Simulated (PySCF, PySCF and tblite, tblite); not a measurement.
**C₆H₁₃N: a path driven as rotation about a bond, and NMR exchange**

Aim: the barrier and rate of rotation about a bond in C₆H₁₃N (`CC(C)(C)N1CC1`), and what it does to NMR lines.

Programs: PySCF 2.14.0 with density-fitted response routines of our own, and tblite 0.8.0. All values are computed, except where a source is named. Atoms count from 0 throughout.

### Step 1. The starting structure

20 atoms, charge 0, multiplicity 1; geometry from: force field or distance geometry start.

Bonds of the start (Å): C0–C1 1.54, C0–H7 1.09, C0–H8 1.10, C0–H9 1.11, C1–C2 1.52, C1–C3 1.55, C1–N4 1.48, C2–H10 1.11, C2–H11 1.10, C2–H12 1.09, C3–H13 1.09, C3–H14 1.09, C3–H15 1.11, C5–C6 1.52, C5–H16 1.08, C5–H17 1.08, C6–H18 1.08, C6–H19 1.08, N4–C5 1.44, N4–C6 1.46.

### Step 2. GFN2-xTB relaxation, start minimum

Job settings and geometry (Å):

```
{"job": {"xc": "GFN2-xTB", "basis": "xTB", "kind": "relax"}, "charge": 0, "multiplicity": 1}
C     -1.102200    -1.463600     0.157900
C     -0.455700    -0.087100    -0.112400
C     -1.203600     0.595200    -1.248700
C     -0.615000     0.778300     1.159600
N      0.906200    -0.374900    -0.604500
C      1.961500    -0.569600     0.361500
C      1.905500     0.680100    -0.493100
H     -1.078600    -2.093600    -0.729000
H     -0.600700    -2.002500     0.970400
H     -2.167100    -1.345900     0.448500
H     -2.269800     0.750100    -0.993900
H     -1.192400    -0.004200    -2.168300
H     -0.788100     1.581900    -1.473000
H     -1.672200     0.887800     1.414100
H     -0.215100     1.789000     1.042400
H     -0.142100     0.317800     2.055300
H      2.707100    -1.316000     0.112600
H      1.756300    -0.493300     1.421000
H      2.602500     0.762000    -1.308300
H      1.658500     1.619300    -0.015100
```

Started as:

```sh
$ OMP_NUM_THREADS=1 python ens_run.py task.json out
```

One launch serves the whole session.

The program printed:

```text
step      E/eV     max force
  0    -608.81686    1.420
  1    -608.88315    0.655
  2    -608.89995    0.296
  3    -608.91009    0.176
  4    -608.91706    0.218
  5    -608.92411    0.234
  6    -608.93061    0.170
  7    -608.93436    0.117
  8    -608.93637    0.093
  9    -608.93798    0.093
 10    -608.93968    0.138
 11    -608.94130    0.127
 12    -608.94262    0.069
 13    -608.94372    0.087
 14    -608.94484    0.094
 15    -608.94583    0.094
 16    -608.94643    0.062
 17    -608.94669    0.034
 18    -608.94683    0.025
 19    -608.94699    0.034
 20    -608.94718    0.040
 21    -608.94739    0.034
 22    -608.94758    0.031
 23    -608.94774    0.024
 24    -608.94786    0.024
 25    -608.94795    0.019
 26    -608.94802    0.015
 27    -608.94808    0.017
 28    -608.94813    0.013
 29    -608.94816    0.011
 30    -608.94818    0.009
 31    -608.94821    0.012
 32    -608.94823    0.012
 33    -608.94825    0.010
 34    -608.94828    0.011
 35    -608.94830    0.011
 36    -608.94834    0.015
 37    -608.94838    0.015
 38    -608.94842    0.011
 39    -608.94845    0.008
 40    -608.94846    0.008
 41    -608.94847    0.009
 42    -608.94849    0.009
 43    -608.94850    0.009
 44    -608.94852    0.011
 45    -608.94854    0.010
 46    -608.94856    0.009
 47    -608.94857    0.009
 48    -608.94859    0.008
 49    -608.94860    0.008
 50    -608.94862    0.009
 51    -608.94863    0.007
 52    -608.94864    0.006
 53    -608.94865    0.005
 54    -608.94865    0.004
 55    -608.94865    0.003
 56    -608.94865    0.004
 57    -608.94866    0.003
 58    -608.94866    0.002
```

Gain 0.132 eV; displacement 0.06 Å root mean square.

### Step 3. Relaxed scan, rotation

Job settings and geometry (Å):

```
{"job": {"xc": "GFN2-xTB", "basis": "xTB", "coordinate": [["t", [0, 1, 4, 5], 0.16666666666666666], ["t", [0, 1, 4, 6], 0.16666666666666666], ["t", [2, 1, 4, 5], 0.16666666666666666], ["t", [2, 1, 4, 6], 0.16666666666666666], ["t", [3, 1, 4, 5], 0.16666666666666666], ["t", [3, 1, 4, 6], 0.16666666666666666]], "kind": "drive"}, "charge": 0, "multiplicity": 1}
C     -1.108248    -1.464469     0.166291
C     -0.495570    -0.083089    -0.086783
C     -1.212599     0.605165    -1.252915
C     -0.644362     0.776832     1.178146
N      0.866275    -0.323566    -0.537830
C      1.966814    -0.559114     0.351400
C      1.906462     0.662581    -0.482744
H     -1.001325    -2.081406    -0.721621
H     -0.596657    -1.957495     0.989971
H     -2.163122    -1.375469     0.412025
H     -2.269356     0.729675    -1.031900
H     -1.106163     0.006706    -2.153434
H     -0.775205     1.583747    -1.438071
H     -1.699683     0.884600     1.414945
H     -0.229684     1.771677     1.031106
H     -0.153947     0.313521     2.031471
H      2.621669    -1.371641     0.064000
H      1.837014    -0.453033     1.423042
H      2.517599     0.733614    -1.373337
H      1.734938     1.611845     0.013202
```

The program printed:

```text
point  coordinate     E/eV
  0    -14.700     -608.94153
  1    -29.400     -608.90557
  2    -44.500     -608.85590
  3    -59.900     -608.83346
  4    -75.200     -608.85422
  5    -90.300     -608.90548
  6   -105.000     -608.94093
  7   -119.800     -608.94484
```

The highest point is number 3, 2.5 kcal/mol above the first.

### Step 4. Nudged elastic band, leg 1

Changed since step 3:

```diff
@@ -1,2 +1,2 @@
-{"job": {"xc": "GFN2-xTB", "basis": "xTB", "coordinate": [["t", [0, 1, 4, 5], 0.16666666666666666], ["t", [0, 1, 4, 6], 0.16666666666666666], ["t", [2, 1, 4, 5], 0.16666666666666666], ["t", [2, 1, 4, 6], 0.16666666666666666], ["t", [3, 1, 4, 5], 0.16666666666666666], ["t", [3, 1, 4, 6], 0.16666666666666666]], "kind": "drive"}, "charge": 0, "multiplicity": 1}
+{"job": {"xc": "GFN2-xTB", "basis": "xTB", "kind": "neb"}, "charge": 0, "multiplicity": 1}
 C     -1.108248    -1.464469     0.166291
```

The program printed:

```text
image   E - E0 / eV
  0       0.0000
  1       0.0159
  2       0.0856
  3       0.1149
  4       0.0789
  5       0.0170
  6       0.0001
```

The highest point is number 3, 2.6 kcal/mol above the first.

### Step 5. Saddle search, leg 1

Job settings and geometry (Å):

```
{"job": {"xc": "GFN2-xTB", "basis": "xTB", "kind": "saddle"}, "charge": 0, "multiplicity": 1}
C     -1.257985    -1.480757    -0.051920
C     -0.485793    -0.155396     0.042467
C     -1.015051     0.810976    -1.022651
C     -0.705276     0.448150     1.433112
N      0.912635    -0.525641    -0.192095
C      2.045830     0.034012     0.488021
C      1.848243     0.243605    -0.961414
H     -1.103152    -1.923019    -1.031910
H     -0.888709    -2.175891     0.697239
H     -2.321831    -1.322187     0.105042
H     -2.093884     0.907429    -0.926556
H     -0.785805     0.436810    -2.018083
H     -0.577770     1.800939    -0.906899
H     -1.769436     0.580663     1.612040
H     -0.227075     1.420963     1.527768
H     -0.306384    -0.216246     2.195583
H      2.772871    -0.689047     0.838105
H      1.927983     0.889359     1.144148
H      2.432266    -0.328325    -1.671663
H      1.598322     1.243602    -1.300336
```

The program printed:

```text
step      E/eV     max force
  0    -608.83377   0.0362
  1    -608.83491   0.0419
  2    -608.83498   0.0069
  3    -608.83499   0.0000
lowest wavenumbers (cm-1): -84.6 190.7 230.3 253.1 275.0 299.5
```

Point group Cs; 1 imaginary mode, 85i cm⁻¹, carried by C6, C5, H17, H19. Steps downhill from it reached both ends.

### Step 6. Shieldings, start: PBE0/pcSseg-1

Job settings and geometry (Å):

```
{"job": {"kind": "nmr", "xc": "PBE0", "basis": "pcSseg-1", "pop": false}, "charge": 0, "multiplicity": 1}
C     -1.108248    -1.464469     0.166291
C     -0.495570    -0.083089    -0.086783
C     -1.212599     0.605165    -1.252915
C     -0.644362     0.776832     1.178146
N      0.866275    -0.323566    -0.537830
C      1.966814    -0.559114     0.351400
C      1.906462     0.662581    -0.482744
H     -1.001325    -2.081406    -0.721621
H     -0.596657    -1.957495     0.989971
H     -2.163122    -1.375469     0.412025
H     -2.269356     0.729675    -1.031900
H     -1.106163     0.006706    -2.153434
H     -0.775205     1.583747    -1.438071
H     -1.699683     0.884600     1.414945
H     -0.229684     1.771677     1.031106
H     -0.153947     0.313521     2.031471
H      2.621669    -1.371641     0.064000
H      1.837014    -0.453033     1.423042
H      2.517599     0.733614    -1.373337
H      1.734938     1.611845     0.013202
```

The program printed:

```text
coarse grid: 15640 points
cycle   1  E = -290.6850334253  dE =  7.962e-01  |g| = 4.491e-01  |ddm| = 3.756e+00
cycle   2  E = -290.6805002602  dE =  4.533e-03  |g| = 4.794e-01  |ddm| = 8.931e-01
cycle   3  E = -290.7388704550  dE = -5.837e-02  |g| = 6.108e-02  |ddm| = 4.840e-01
cycle   4  E = -290.7394218935  dE = -5.514e-04  |g| = 3.221e-02  |ddm| = 7.192e-02
cycle   5  E = -290.7396363327  dE = -2.144e-04  |g| = 4.863e-03  |ddm| = 3.042e-02
cycle   6  E = -290.7396409394  dE = -4.607e-06  |g| = 1.316e-03  |ddm| = 6.003e-03
final grid: 148080 points
cycle   7  E = -290.7831345763  dE = -5.929e-05  |g| = 1.003e-02  |ddm| = 3.685e-02
cycle   8  E = -290.7831251050  dE =  9.471e-06  |g| = 1.175e-02  |ddm| = 2.079e-02
cycle   9  E = -290.7831607509  dE = -3.565e-05  |g| = 1.166e-03  |ddm| = 1.199e-02
cycle  10  E = -290.7831610242  dE = -2.733e-07  |g| = 3.325e-04  |ddm| = 1.229e-03
cycle  11  E = -290.7831610458  dE = -2.162e-08  |g| = 7.426e-05  |ddm| = 2.907e-04
cycle  12  E = -290.7831610468  dE = -1.011e-09  |g| = 2.872e-05  |ddm| = 8.546e-05
cycle  13  E = -290.7831610470  dE = -1.704e-10  |g| = 2.469e-06  |ddm| = 2.503e-05
converged SCF energy = -290.7831610470

GIAO shielding tensors (ppm)
atom      isotropic    diamagn.    paramagn.     s11        s22        s33       span
  0 C      154.448     247.533     -93.085    135.154    141.125    187.065     51.911
  1 C      133.797     242.410    -108.613    115.594    127.866    157.930     42.336
  2 C      154.427     247.524     -93.097    135.106    141.113    187.062     51.956
  3 C      169.810     250.262     -80.453    151.814    165.536    192.078     40.264
  4 N      218.053     322.330    -104.277    117.373    251.999    284.788    167.415
  5 C      166.445     254.043     -87.598    126.522    169.846    202.966     76.444
  6 C      166.426     254.045     -87.619    126.478    169.853    202.948     76.471
  7 H       30.222      31.176      -0.953     26.961     27.480     36.226      9.265
  8 H       30.523      31.700      -1.177     26.363     29.119     36.087      9.724
  9 H       30.788      31.336      -0.548     26.848     28.224     37.291     10.443
 10 H       30.786      31.332      -0.546     26.848     28.222     37.288     10.441
 11 H       30.221      31.172      -0.951     26.958     27.483     36.223      9.265
 12 H       30.521      31.695      -1.174     26.363     29.113     36.087      9.724
 13 H       31.157      31.861      -0.704     27.316     28.671     37.484     10.168
 14 H       31.262      32.631      -1.369     26.508     30.064     37.214     10.707
 15 H       31.261      32.631      -1.371     26.502     30.074     37.207     10.705
 16 H       30.305      30.670      -0.365     23.648     25.999     41.268     17.620
 17 H       30.310      32.672      -2.362     24.354     29.859     36.716     12.363
 18 H       30.304      30.668      -0.364     23.646     25.999     41.267     17.621
 19 H       30.309      32.672      -2.364     24.349     29.864     36.713     12.363
```

Wall time 19 s (1 thread of AMD EPYC 9R14, shared host); peak memory 0.85 GiB.

Key values: HOMO -6.44 eV, LUMO 1.47 eV; dipole 1.10 D.

### Step 7. Shieldings, saddle of leg 1: PBE0/pcSseg-1

Job settings and geometry (Å):

```
{"job": {"kind": "nmr", "xc": "PBE0", "basis": "pcSseg-1", "pop": false}, "charge": 0, "multiplicity": 1}
C     -1.262053    -1.479224    -0.055615
C     -0.485460    -0.156327     0.039509
C     -1.015222     0.810835    -1.024317
C     -0.698574     0.448391     1.431150
N      0.911903    -0.528074    -0.195560
C      2.039684     0.030580     0.494520
C      1.852690     0.244739    -0.955746
H     -1.115050    -1.921451    -1.036970
H     -0.892177    -2.176527     0.690840
H     -2.324917    -1.317782     0.105323
H     -2.091826     0.917894    -0.917645
H     -0.800981     0.429425    -2.020100
H     -0.567639     1.797453    -0.920820
H     -1.763266     0.542431     1.629924
H     -0.254291     1.439176     1.504845
H     -0.258427    -0.192591     2.191666
H      2.764605    -0.694222     0.843638
H      1.917550     0.884007     1.152647
H      2.441131    -0.323750    -1.665175
H      1.602319     1.245019    -1.292114
```

The program printed:

```text
coarse grid: 15640 points
cycle   1  E = -290.6763917172  dE =  7.887e-01  |g| = 4.520e-01  |ddm| = 3.757e+00
cycle   2  E = -290.6718117494  dE =  4.580e-03  |g| = 4.825e-01  |ddm| = 9.120e-01
cycle   3  E = -290.7308377242  dE = -5.903e-02  |g| = 6.057e-02  |ddm| = 4.943e-01
cycle   4  E = -290.7313734442  dE = -5.357e-04  |g| = 3.240e-02  |ddm| = 7.127e-02
cycle   5  E = -290.7315905060  dE = -2.171e-04  |g| = 4.900e-03  |ddm| = 3.226e-02
cycle   6  E = -290.7315952636  dE = -4.758e-06  |g| = 1.212e-03  |ddm| = 6.355e-03
final grid: 148080 points
cycle   7  E = -290.7757981348  dE = -8.102e-05  |g| = 1.041e-02  |ddm| = 4.547e-02
cycle   8  E = -290.7757887218  dE =  9.413e-06  |g| = 1.206e-02  |ddm| = 2.167e-02
cycle   9  E = -290.7758263359  dE = -3.761e-05  |g| = 1.216e-03  |ddm| = 1.233e-02
cycle  10  E = -290.7758266273  dE = -2.914e-07  |g| = 3.954e-04  |ddm| = 1.364e-03
cycle  11  E = -290.7758266584  dE = -3.110e-08  |g| = 8.114e-05  |ddm| = 3.578e-04
cycle  12  E = -290.7758266595  dE = -1.153e-09  |g| = 3.422e-05  |ddm| = 1.023e-04
cycle  13  E = -290.7758266598  dE = -2.460e-10  |g| = 3.137e-06  |ddm| = 2.837e-05
converged SCF energy = -290.7758266598

GIAO shielding tensors (ppm)
atom      isotropic    diamagn.    paramagn.     s11        s22        s33       span
  0 C      148.422     247.756     -99.334    124.125    138.014    183.127     59.003
  1 C      135.672     241.042    -105.370    120.087    124.861    162.067     41.980
  2 C      157.684     249.404     -91.720    142.309    147.544    183.198     40.889
  3 C      157.684     249.403     -91.719    142.319    147.539    183.194     40.875
  4 N      221.908     322.338    -100.431     97.760    258.050    309.913    212.153
  5 C      163.541     253.824     -90.282    120.181    168.848    201.595     81.415
  6 C      163.542     253.825     -90.283    120.180    168.851    201.595     81.416
  7 H       30.138      31.383      -1.245     26.692     28.215     35.506      8.814
  8 H       30.138      31.383      -1.245     26.692     28.215     35.507      8.814
  9 H       30.825      31.559      -0.734     27.006     28.039     37.430     10.424
 10 H       30.803      31.559      -0.756     26.765     28.618     37.026     10.261
 11 H       30.620      32.089      -1.469     27.066     28.331     36.464      9.398
 12 H       30.969      32.353      -1.384     26.993     29.487     36.427      9.434
 13 H       30.803      31.558      -0.755     26.765     28.618     37.026     10.260
 14 H       30.969      32.353      -1.384     26.991     29.490     36.426      9.435
 15 H       30.620      32.088      -1.468     27.068     28.328     36.465      9.397
 16 H       30.193      30.602      -0.409     23.542     25.949     41.087     17.545
 17 H       30.110      32.439      -2.329     24.600     29.657     36.073     11.473
 18 H       30.193      30.602      -0.409     23.542     25.949     41.087     17.545
 19 H       30.110      32.440      -2.329     24.600     29.657     36.073     11.473
```

Wall time 18 s (1 thread of AMD EPYC 9R14, shared host); peak memory 0.85 GiB.

Key values: HOMO -6.25 eV, LUMO 1.44 eV; dipole 1.22 D.

### Step 8. Kinetics and line shapes

Job settings and geometry (Å):

```
{"job": {"smiles": "CC(C)(C)N1CC1", "charge": 0, "mult": 1, "motion": "rotation", "what": "single bond", "atoms": [1, 4], "drives": [{"terms": [["t", [0, 1, 4, 5], 0.16666666666666666], ["t", [0, 1, 4, 6], 0.16666666666666666], ["t", [2, 1, 4, 5], 0.16666666666666666], ["t", [2, 1, 4, 6], 0.16666666666666666], ["t", [3, 1, 4, 5], 0.16666666666666666], ["t", [3, 1, 4, 6], 0.16666666666666666]], "by": -120, "n": 8}], "study": "path", "level": {"kind": "nmr", "xc": "PBE0", "basis": "pcSseg-1"}, "fields": [80, 500, 800], "first": 1, "seed": 305, "kind": "path"}, "charge": 0, "multiplicity": 1}
C     -1.108248    -1.464469     0.166291
C     -0.495570    -0.083089    -0.086783
C     -1.212599     0.605165    -1.252915
C     -0.644362     0.776832     1.178146
N      0.866275    -0.323566    -0.537830
C      1.966814    -0.559114     0.351400
C      1.906462     0.662581    -0.482744
H     -1.001325    -2.081406    -0.721621
H     -0.596657    -1.957495     0.989971
H     -2.163122    -1.375469     0.412025
H     -2.269356     0.729675    -1.031900
H     -1.106163     0.006706    -2.153434
H     -0.775205     1.583747    -1.438071
H     -1.699683     0.884600     1.414945
H     -0.229684     1.771677     1.031106
H     -0.153947     0.313521     2.031471
H      2.621669    -1.371641     0.064000
H      1.837014    -0.453033     1.423042
H      2.517599     0.733614    -1.373337
H      1.734938     1.611845     0.013202
```

The program printed:

```text
stationary points (kcal/mol above the start)
  n  kind          group   xTB      DFT    lowest mode
  0  minimum      Cs       0.00     0.00      26.8
  1  saddle       Cs       2.62     4.67     -84.6
  2  minimum      Cs       0.00     0.00      31.9

GFN2-xTB energies: T/K, barrier G, reaction G (kcal/mol), k forward, k back (1/s)
 150.00     3.05     0.03   2.26e+08   2.51e+08
 200.00     3.22     0.04   2.52e+09   2.78e+09
 250.00     3.41     0.05   1.09e+10    1.2e+10
 298.15     3.60     0.06   2.86e+10   3.13e+10
 350.00     3.82     0.06   6.05e+10   6.63e+10
 400.00     4.03     0.07   1.05e+11   1.15e+11
 500.00     4.48     0.09   2.29e+11   2.51e+11

PBE0/pcSseg-1 + D3(BJ) energies: T/K, barrier G, reaction G (kcal/mol), k forward, k back (1/s)
 150.00     5.10     0.03   2.34e+05   2.58e+05
 200.00     5.27     0.04   1.45e+07    1.6e+07
 250.00     5.46     0.05   1.77e+08   1.93e+08
 298.15     5.65     0.05   8.98e+08   9.83e+08
 350.00     5.86     0.06   3.18e+09   3.47e+09
 400.00     6.08     0.07   7.94e+09   8.67e+09
 500.00     6.53     0.09   2.92e+10   3.18e+10
```

Barriers by level (kcal/mol; entropies in cal/(mol K)). Zero-point and thermal terms come from xTB in every row. ΔG‡ leaves symmetry out; the rate counts equivalent paths (a factor of 2); effective ΔG‡, where given, is the barrier that would give that rate by Eyring's equation alone:

| level | ΔE‡ | with zero-point | ΔH‡ | ΔS‡ | ΔG‡ (298 K) | ΔE of reaction | k at 298 K (1/s) | effective ΔG‡ |
| --- | --- | --- | --- | --- | --- | --- | --- | --- |
| GFN2-xTB | 2.62 | 2.73 | 2.06 | -5.2 | 3.60 | 0.00 | 2.9e+10 | 3.19 |
| PBE0/pcSseg-1 + D3(BJ) | 4.67 | 4.78 | 4.11 | -5.2 | 5.65 | 0.00 | 9e+08 | 5.24 |

Sites that the driver pairs across this motion, and where their lines would merge (no couplings; faster rotations or exchange between molecules can average them sooner):

| nucleus | sites: shielding (ppm) | proton frequency (MHz) | spread (Hz) | coalescence (K) | lines at 298 K |
| --- | --- | --- | --- | --- | --- |
| 13C | C0, C2: 154.4; C3: 169.8 | 80 | 309 | 110 | 1 |
| 13C | C0, C2: 154.4; C3: 169.8 | 500 | 1933 | 120 | 1 |
| 13C | C0, C2: 154.4; C3: 169.8 | 800 | 3093 | 123 | 1 |
| 1H | H7, H8, H9 and 3 more: 30.51; H13, H14, H15: 31.23 | 80 | 57 | 102 | 1 |
| 1H | H7, H8, H9 and 3 more: 30.51; H13, H14, H15: 31.23 | 500 | 358 | 111 | 1 |
| 1H | H7, H8, H9 and 3 more: 30.51; H13, H14, H15: 31.23 | 800 | 573 | 113 | 1 |

### Step 9. Nudged elastic band, band settings drawn wide

Job settings and geometry (Å):

```
{"job": {"images": 9, "spring": 0.1, "start": "idpp", "climb": true, "fmax": 0.03, "method": "GFN2-xTB", "steps": 200, "xc": "GFN2-xTB", "basis": "xTB", "kind": "neb"}, "charge": 0, "multiplicity": 1}
C     -1.108248    -1.464469     0.166291
C     -0.495570    -0.083089    -0.086783
C     -1.212599     0.605165    -1.252915
C     -0.644362     0.776832     1.178146
N      0.866275    -0.323566    -0.537830
C      1.966814    -0.559114     0.351400
C      1.906462     0.662581    -0.482744
H     -1.001325    -2.081406    -0.721621
H     -0.596657    -1.957495     0.989971
H     -2.163122    -1.375469     0.412025
H     -2.269356     0.729675    -1.031900
H     -1.106163     0.006706    -2.153434
H     -0.775205     1.583747    -1.438071
H     -1.699683     0.884600     1.414945
H     -0.229684     1.771677     1.031106
H     -0.153947     0.313521     2.031471
H      2.621669    -1.371641     0.064000
H      1.837014    -0.453033     1.423042
H      2.517599     0.733614    -1.373337
H      1.734938     1.611845     0.013202
```

The program printed:

```text
image   E - E0 / eV
  0       0.0000
  1       0.0082
  2       0.0440
  3       0.0926
  4       0.1144
  5       0.0977
  6       0.0511
  7       0.0113
  8       0.0001
```

The highest point is number 4, 2.6 kcal/mol above the first.

### Step 10. Outcome

```
                        quantity                              value
barrier (PBE0/pcSseg-1 + D3(BJ))   ΔE‡ 4.7, ΔG‡(298 K) 5.7 kcal/mol
              barrier (GFN2-xTB)                   ΔE‡ 2.6 kcal/mol
                   rate at 298 K                          9e+08 s⁻¹
                 end of the path  the start, renumbered or mirrored
           coalescence of 13C C0                   123 K at 800 MHz
```

The barrier is 4.7 kcal/mol at the DFT level (xTB: 2.6); with thermal terms and the count of paths the DFT value gives a rate of 9e+08 s⁻¹ at 298 K. An error of 1.4 kcal/mol changes that rate tenfold. The 13C lines of C0 and its partners, 3093 Hz apart at 800 MHz, merge at 123 K, so by this path alone the exchange at 298 K is fast for them; other paths were not followed.
